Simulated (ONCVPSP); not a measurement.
# An ONCV potential for nitrogen, from input to tests

Do these settings give a usable potential? It is generated, then checked for transferability, scattering, ghosts and hardness.

Method: ONCVPSP 4.0.1.1 (patched build), PBE, scalar-relativistic.

### 1 Starting point

The settings as typed:

* element: nitrogen (N, Z = 7)
* type: optimised norm-conserving Vanderbilt (ONCV)
* frozen core: [He]
* valence charge: 5
* reference configuration: 2s2 2p3
* partial waves: 2s: rc 1.10 bohr, ncon 4, nbas 7, qcut 7.5 1/bohr, 2 projectors, debl 2.3 Ha; 2p: rc 2.20 bohr, ncon 3, nbas 7, qcut 6.5 1/bohr, 3 projectors, debl 2.6 Ha
* local potential: polynomial inside 0.70 bohr (lpopt 5, dvloc0 0 Ha)
* core correction: not asked for

The outer shells as boxes (Hund's rule for the drawing; the calculation is spin-unpolarised):

```
[He] core
2s [↑↓]
2p [↑ ][↑ ][↑ ]
```

An earlier all-electron run gives the scale for the radii.

All-electron outer shells of the reference configuration (PBE, scalar-relativistic, ld1.x):

| shell | level (eV) | outermost node (bohr) | outermost maximum (bohr) |
| --- | --- | --- | --- |
| 1s | -384.72 | – | 0.15 |
| 2s | -18.58 | 0.32 | 1.02 |
| 2p | -7.09 | – | 0.98 |

### 2 Generating the potential

N.dat reads:

```
# ATOM AND REFERENCE CONFIGURATION
# atsym  z   nc   nv     iexc    psfile
  N 7.00    1    2        4      upf
#
#   n    l    f
    1    0    2.00
    2    0    2.00
    2    1    3.00
#
# PSEUDOPOTENTIAL AND OPTIMIZATION
# lmax
    1
#
#   l,   rc,      ep,       ncon, nbas, qcut
    0    1.10    0.00    4    7    7.50
    1    2.20    0.00    3    7    6.50
#
# LOCAL POTENTIAL
# lloc, lpopt,  rc(5),   dvloc0
    4    5    0.70    0.00
#
# VANDERBILT-KLEINMAN-BYLANDER PROJECTORs
# l, nproj, debl
    0    2    2.30
    1    3    2.60
#
# MODEL CORE CHARGE
# icmod, fcfact, rcfact
    0    0.00    0.00
#
# LOG DERIVATIVE ANALYSIS
# epsh1, epsh2, depsh
   -2.00    5.00    0.02
#
# OUTPUT GRID
# rlmax, drl
    6.00    0.01
#
# TEST CONFIGURATIONS
# ncnf
    4
# nvcnf
#   n    l    f
    2
    2    0    2.00
    2    1    2.00
#
    2
    2    0    2.00
    2    1    1.00
#
    2
    2    0    2.00
    2    1    0.00
#
    2
    2    0    2.00
    2    1    2.50
#
```

Launch:

```
$ oncvpsp.x < N.dat > N.out
```

What the program wrote to N.out (without the consistency checks and plot data):

```text
ONCVPSP  (Optimized Norm-Conservinng Vanderbilt PSeudopotential)
scalar-relativistic version 4.0.1.1, modified

#   n    l    f        energy (Ha)
    1    0    2.00    -1.4138222E+01
    2    0    2.00    -6.8290674E-01
    2    1    3.00    -2.6054783E-01

Reference configufation results
  iterations    23
  all-electron total energy (Ha)   -5.44530351D+01

Begin loop to  construct optimized pseudo wave functions
and semi-local pseudopoentials for all angular momenta

   Wellstate for l =  0  n =  4
     eigenvalue =   1.6171
     asymptotic potential =   2.1171
     half-point radius =  3.7883

Calculating optimized projector #   1

 for l=   0

    Fraction of norm inside rc  0.412647
    Optimizing pswf for qcut=   7.52 a_B^-1,  ecut=  28.24 Ha
    Residual kinetic energy error=  3.53D-04 Ha

    Energy error per electron        Cutoff
         Ha          eV             Ha
         0.01000     0.27211       16.52
         0.00100     0.02721       24.86
         0.00010     0.00272       54.58
         0.00001     0.00027       98.84

Calculating optimized projector #   2

 for l=   0

    Fraction of norm inside rc  0.069370
    Optimizing pswf for qcut=   7.52 a_B^-1,  ecut=  28.24 Ha
    Residual kinetic energy error=  2.24D-04 Ha

    Energy error per electron        Cutoff
         Ha          eV             Ha
         0.01000     0.27211       13.98
         0.00100     0.02721       23.39
         0.00010     0.00272       31.30
         0.00001     0.00027       73.62

   Wellstate for l =  1  n =  5
     eigenvalue =   2.3395
     asymptotic potential =   2.8395
     half-point radius =  4.5942

   Wellstate for l =  1  n =  6
     eigenvalue =   4.9395
     asymptotic potential =   5.4395
     half-point radius =  3.9428

Calculating optimized projector #   1

 for l=   1

    Fraction of norm inside rc  0.833176
    Optimizing pswf for qcut=   6.50 a_B^-1,  ecut=  21.16 Ha
    Residual kinetic energy error=  2.91D-07 Ha

    Energy error per electron        Cutoff
         Ha          eV             Ha
         0.01000     0.27211       10.67
         0.00100     0.02721       13.75
         0.00010     0.00272       16.25
         0.00001     0.00027       18.45

Calculating optimized projector #   2

 for l=   1

    Fraction of norm inside rc  0.186907
    Optimizing pswf for qcut=   6.50 a_B^-1,  ecut=  21.16 Ha
    Residual kinetic energy error=  9.89D-06 Ha

    Energy error per electron        Cutoff
         Ha          eV             Ha
         0.01000     0.27211       12.98
         0.00100     0.02721       16.22
         0.00010     0.00272       18.89
         0.00001     0.00027       21.14

Calculating optimized projector #   3

 for l=   1

    Fraction of norm inside rc  0.145577
    Optimizing pswf for qcut=   6.50 a_B^-1,  ecut=  21.16 Ha
    Residual kinetic energy error=  3.63D-04 Ha

    Energy error per electron        Cutoff
         Ha          eV             Ha
         0.01000     0.27211       16.79
         0.00100     0.02721       19.93
         0.00010     0.00272       28.48
         0.00001     0.00027       58.98

Construct Vanderbilt / Kleinmman-Bylander projectors

B matrix Hermiticity error, ll=   0
   1   2   -1.0059E-04

  Orthonormal projector coefficients  1.0993E+01  1.4789E+00

B matrix Hermiticity error, ll=   1
   1   2    4.1304E-05
   1   3   -4.9662E-05
   2   3    7.7357E-05

  Orthonormal projector coefficients -1.0087E+02 -1.3793E+00 -7.0829E-01

Pseudoatom total energy   -9.470213

Diagnostic tests using Vanderbilt-Kleinman-Bylander pseudopotentials
  1 or more projectors used as specified by nproj input data

   l    rcore       rmatch      e in        delta e   norm test  slope test

   0   1.1035545   1.1370608  -0.6829067  -0.0000094   1.0000384   1.0000756
   0   1.1035545   1.1370608   1.6170933   0.0000036   1.0001713   1.0001713

   1   2.2088160   2.2758804  -0.2605478  -0.0000039   0.9999763   0.9999713
   1   2.2088160   2.2758804   2.3394522  -0.0000274   1.0000510   1.0000510
   1   2.2088160   2.2758804   4.9394522  -0.0000125   1.0001754   1.0001754

 Testing for bound ghosts
   n   l    E NL Schr. Eq   E Basis Diag.   E Cutoff

   1   0       -0.682916       -0.662774    153.44

       1                      -79.174245     62.04  WARNING - GHOST(-)
   2   1       -0.260552       -0.260173     62.04

 Testing for highly-localized positive-energy ghosts
       l    <radius>/rc     E Basis Diag.   E Cutoff

Test configuration 0

   n   l     f        eae           eps        diff
   1   0  2.0000  -14.13822183
   2   0  2.0000   -0.68290674   -0.68291618   -9.44D-06
   2   1  3.0000   -0.26054783   -0.26055173   -3.90D-06

    Total energies and differences
      AE_ref= -5.44530351D+01  AE_tst= -5.44530351D+01  dif=  0.00D+00
      PS_ref= -9.47021268D+00  PS_tst= -9.47021268D+00  dif= -3.55D-15
      PSP excitation error=  3.55D-15

Test configuration 1

   n   l     f        eae           eps        diff
   1   0  2.0000  -14.76144207
   2   0  2.0000   -1.19296401   -1.19027533    2.69D-03
   2   1  2.0000   -0.76027961   -0.75081420    9.47D-03

    Total energies and differences
      AE_ref= -5.44530351D+01  AE_tst= -5.39535657D+01  dif=  4.99D-01
      PS_ref= -9.47021268D+00  PS_tst= -8.97417715D+00  dif=  4.96D-01
      PSP excitation error=  3.43D-03

Test configuration 2

   n   l     f        eae           eps        diff
   1   0  2.0000  -15.57681778
   2   0  2.0000   -1.80659260   -1.78983354    1.68D-02
   2   1  1.0000   -1.37852229   -1.33851312    4.00D-02

    Total energies and differences
      AE_ref= -5.44530351D+01  AE_tst= -5.28932188D+01  dif=  1.56D+00
      PS_ref= -9.47021268D+00  PS_tst= -7.93631357D+00  dif=  1.53D+00
      PSP excitation error=  2.59D-02

Test configuration 3

   n   l     f        eae           eps        diff
   1   0  2.0000  -16.56788995
   2   0  2.0000   -2.50354763   -2.45354140    5.00D-02

    Total energies and differences
      AE_ref= -5.44530351D+01  AE_tst= -5.11629894D+01  dif=  3.29D+00
      PS_ref= -9.47021268D+00  PS_tst= -6.27436397D+00  dif=  3.20D+00
      PSP excitation error=  9.42D-02

Test configuration 4

   n   l     f        eae           eps        diff
   1   0  2.0000  -14.42426517
   2   0  2.0000   -0.92317286   -0.92279520    3.78D-04
   2   1  2.5000   -0.49404580   -0.49123440    2.81D-03

    Total energies and differences
      AE_ref= -5.44530351D+01  AE_tst= -5.42658563D+01  dif=  1.87D-01
      PS_ref= -9.47021268D+00  PS_tst= -9.28359880D+00  dif=  1.87D-01
      PSP excitation error=  5.65D-04
```

It took 3.2 s on 1 thread of Neoverse-N1, shared host.

All-electron and pseudo partial waves u(r) = r·R(r), from the program's wave files:

| r (bohr) | 2p AE | 2p PS |
| --- | --- | --- |
| 0.110 | 0.0853 | 0.0265 |
| 0.220 | 0.2435 | 0.1021 |
| 0.330 | 0.4015 | 0.2160 |
| 0.440 | 0.5338 | 0.3526 |
| 0.550 | 0.6350 | 0.4940 |
| 0.660 | 0.7070 | 0.6239 |
| 0.770 | 0.7524 | 0.7292 |
| 0.880 | 0.7754 | 0.8021 |
| 0.990 | 0.7807 | 0.8407 |
| 1.100 | 0.7727 | 0.8479 |
| 1.210 | 0.7549 | 0.8298 |
| 1.320 | 0.7301 | 0.7944 |
| 1.430 | 0.7008 | 0.7494 |
| 1.540 | 0.6685 | 0.7011 |
| 1.650 | 0.6346 | 0.6537 |
| 1.760 | 0.6001 | 0.6096 |
| 1.870 | 0.5657 | 0.5694 |
| 1.980 | 0.5318 | 0.5328 |
| 2.090 | 0.4989 | 0.4990 |
| 2.200 | 0.4672 | 0.4672 |
| 2.310 | 0.4369 | 0.4369 |
| 2.420 | 0.4081 | 0.4081 |
| 2.530 | 0.3808 | 0.3808 |
| 2.640 | 0.3550 | 0.3550 |
| 2.750 | 0.3307 | 0.3307 |
| 2.860 | 0.3079 | 0.3079 |

### 3 Transferability, from the output's test configurations

Energies count from the reference configuration 2s2 2p3; the error is all-electron less pseudo.

| valence configuration | charge | ΔE all-electron (eV) | error AE − PS (meV) |
| --- | --- | --- | --- |
| 2s2 2p2 | +1 | 13.591 | +93 |
| 2s2 2p1 | +2 | 42.444 | +705 |
| 2s2 2p0 | +3 | 89.527 | +2563 |
| 2s2 2p2.5 | +0.5 | 5.093 | +15 |

### 4 Does it scatter like the atom?

Taken from the files of the generation run. The phase is arctan(r·R′/R) of the radial function R, unwrapped, with energies in Ha. A pole is an energy at which the radial function vanishes at the test radius. The pseudo phase is shifted by a multiple of π to meet the all-electron one at the reference energy. Levels narrower than the energy grid can be missing from the poles. The last column is the largest difference on the grid between −0.5 and +0.5 Ha.

```tsv
channel	radius (bohr)	reference (Ha)	poles AE	poles PS	window around the reference with phases within 0.05 rad (Ha)	largest difference near zero (rad)
s	1.12	-0.68	3.16	3.16	the whole range	0.000
p	2.24	-0.26	-0.02, 3.07	-0.02, 3.07	the whole range	0.001
```

Phases (rad) along the scan:

| E (Ha) | p AE | p PS | s AE | s PS |
| --- | --- | --- | --- | --- |
| -1.98 | 1.268 | 1.268 | 0.012 | 0.011 |
| -1.62 | 1.218 | 1.218 | -0.279 | -0.279 |
| -1.26 | 1.134 | 1.135 | -0.553 | -0.553 |
| -0.90 | 0.950 | 0.950 | -0.781 | -0.781 |
| -0.54 | 0.171 | 0.172 | -0.957 | -0.957 |
| -0.18 | -1.351 | -1.350 | -1.091 | -1.091 |
| 0.18 | -1.744 | -1.743 | -1.193 | -1.193 |
| 0.54 | -2.048 | -2.047 | -1.273 | -1.273 |
| 0.90 | -2.731 | -2.728 | -1.337 | -1.337 |
| 1.26 | -3.870 | -3.869 | -1.389 | -1.389 |
| 1.62 | -4.325 | -4.325 | -1.433 | -1.433 |
| 1.98 | -4.500 | -4.500 | -1.471 | -1.471 |
| 2.34 | -4.595 | -4.595 | -1.505 | -1.505 |
| 2.70 | -4.660 | -4.660 | -1.535 | -1.535 |
| 3.06 | -4.711 | -4.711 | -1.563 | -1.563 |
| 3.42 | -4.759 | -4.759 | -1.589 | -1.590 |
| 3.78 | -4.812 | -4.812 | -1.615 | -1.615 |
| 4.14 | -4.882 | -4.882 | -1.639 | -1.640 |
| 4.50 | -5.002 | -5.002 | -1.664 | -1.664 |
| 4.86 | -5.303 | -5.303 | -1.689 | -1.690 |

### 5 Convergence and ghost test

Read off the output, the cutoffs (Ha) at which the residual kinetic energy of the hardest occupied pseudo-wave falls to 1 and 0.1 mHa per electron: 25 Ha and 55 Ha.

The program's own ghost test: GHOST(-) flagged for p at -2154.4 eV; no localised positive-energy state flagged.

Cutoff (Ha) at which the first wave of each channel reaches a given error (Ha per electron):

| error | s | p |
| --- | --- | --- |
| 1.0e-02 | 16.5 | 10.7 |
| 3.2e-03 | 20.9 | 12.3 |
| 1.0e-03 | 24.9 | 13.8 |
| 3.2e-04 | 29.0 | 15.2 |
| 1.0e-04 | 54.6 | 16.3 |
| 3.2e-05 | 88.6 | 17.4 |
| 1.0e-05 | 98.8 | 18.5 |

### 6 Outcome

| quantity | value |
| --- | --- |
| cutoffs for 1 and 0.1 mHa per electron, occupied waves | 25 Ha and 55 Ha |
| bound ghosts | p at -2154.44 eV |
| GHOST(+) flags | none at low energy |
| largest test error (AE − PS) | +2563 meV, for 2s2 2p0 |
| largest phase difference near zero energy, channels read | 0.001 rad |

What this shows: It has a bound ghost (p), a state that the atom doesn't have, and that rules the file out. By total energies transferability is poor: the largest error is 2563 meV on 89.5 eV, for 2s2 2p0. That test lies far up in energy; among those under 40 eV, nearer to bonding, the largest error is 93 meV. By its cutoff, 25 Ha for the looser tolerance, it is of middling hardness. At the looser tolerance the 2s wave is the slowest; 2p needs 14 Ha. Near zero energy the phases of the channels with partial waves agree within 0.001 rad.
